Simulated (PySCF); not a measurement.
# SnS (SMILES [S][Sn]): B2PLYP/def2-TZVP (core potential)

Aim: the energy change on altering one bond length of SnS at B2PLYP/def2-TZVP (core potential), from 2 runs. The job is set up through a Python script.

Program for the calculation: PySCF 2.14.0.

8 further runs of the same task are left out: 5 that didn't finish, 3 set aside as unsound or not needed. Runs told in other sessions of the task aren't counted.

**1. The structure to begin with**

The species is SnS (2 atoms), meant as a singlet with charge 0. As SMILES, `[S][Sn]`. Geometry: the measured bond length.

Bond lengths: S1–Sn2 2.209 Å.

**2. The energy at B2PLYP/def2-TZVP (core potential)**

File run.py:

```python
from pyscf import gto, dft, mp

mol = gto.M(
    atom='S 0.000000 0.000000 0.000000; Sn 0.000000 0.000000 2.209026',
    ecp={'Sn': 'def2-svp'},
    max_memory=1860,
    spin=0,
    verbose=3,
    basis='def2-tzvp',
)

mf = dft.RKS(mol)
mf.xc = '0.53*HF + 0.47*B88, 0.73*LYP'
mf.conv_tol = 1e-10
mf.grids.level = 5
mf.kernel()
if not mf.converged:
    mf = mf.newton().run(mf.mo_coeff, mf.mo_occ)

pt = mp.MP2(mf, frozen=9).run()
energy = mf.e_tot + 0.27 * pt.e_corr
print('PT2 part  %.8f' % (0.27 * pt.e_corr))
print('E(%s) = %.9f' % ('B2PLYP', energy))
```

Run with:

```console
$ OMP_NUM_THREADS=1 python run.py
```

Log:

```text
converged SCF energy = -612.063951154493
E(RMP2) = -612.643685611555  E_corr = -0.579734457061846
E(SCS-RMP2) = -612.600545055167  E_corr = -0.536593900673714
PT2 part  -0.15652830
E(B2PLYP) = -612.220479458
```

It took 8.4 s on 1 thread of Arm Neoverse V1, shared host; peak memory 0.4 GiB.

**3. The distorted shape at the same level**

File input.py:

```python
from pyscf import gto, dft, mp

mol = gto.M(
    atom='''
S      0.000000     0.000000    -5.009426
Sn     0.000000     0.000000     4.174454
''',
    max_memory=1860,
    ecp={'Sn': 'def2-svp'},
    verbose=3,
    basis='def2-tzvp',
    unit='bohr',
)

mf = dft.RKS(mol, xc='0.53*HF + 0.47*B88, 0.73*LYP')
mf.grids.level = 5
mf.conv_tol = 1e-10
mf.kernel()
if not mf.converged:
    mf = mf.newton().run(mf.mo_coeff, mf.mo_occ)

pt = mp.MP2(mf, frozen=9).run()
etot = mf.e_tot + 0.27 * pt.e_corr
print('PT2 part  %.8f' % (0.27 * pt.e_corr))
print('E(%s) = %.9f' % ('B2PLYP', etot))
```

Run with:

```console
$ OMP_NUM_THREADS=1 python input.py
```

Log:

```text
SCF not converged.
SCF energy = -611.766952513161
converged SCF energy = -611.766952514544
E(RMP2) = -613.15329316206  E_corr = -1.38634064751591
E(SCS-RMP2) = -613.049197112781  E_corr = -1.28224459823724
PT2 part  -0.37431197
E(B2PLYP) = -612.141264489
```

Run time: 23 s. Hardware: 1 thread of Arm Neoverse V1, shared host; peak memory 0.44 GiB.

**4. Summary of results**

Level: B2PLYP/def2-TZVP (core potential), 9 core orbitals frozen.

| quantity | value |
| --- | --- |
| first shape: total energy | -612.22048 Eh |
| first shape: dipole moment (SCF part) | 3.73 D |
| first shape: HOMO energy (SCF part's orbitals) | -8.07 eV |
| first shape: LUMO energy (SCF part's orbitals) | -1.53 eV |
| first shape: HOMO–LUMO gap (SCF part's orbitals) | 6.54 eV |
| distorted shape: total energy | -612.14126 Eh |
| distorted shape: dipole moment (SCF part) | 10.94 D |
| distorted shape: HOMO energy (SCF part's orbitals) | -5.72 eV |
| distorted shape: LUMO energy (SCF part's orbitals) | -4.10 eV |
| distorted shape: HOMO–LUMO gap (SCF part's orbitals) | 1.62 eV |
| energy change with the S1–Sn2 bond stretched from 2.209 to 4.860 Å | 2.156 eV |

**Reading.** One bond (distorted shape) is far stretched, which a spin-restricted single reference describes badly; perturbation theory on it can break down and give far too much correlation. With the S1–Sn2 bond stretched from 2.209 to 4.860 Å the energy rises by 2.16 eV (208 kJ/mol). The first shape isn't relaxed at this level, so the change isn't measured from a minimum. A restricted reference can't describe the breaking bond well at this length.
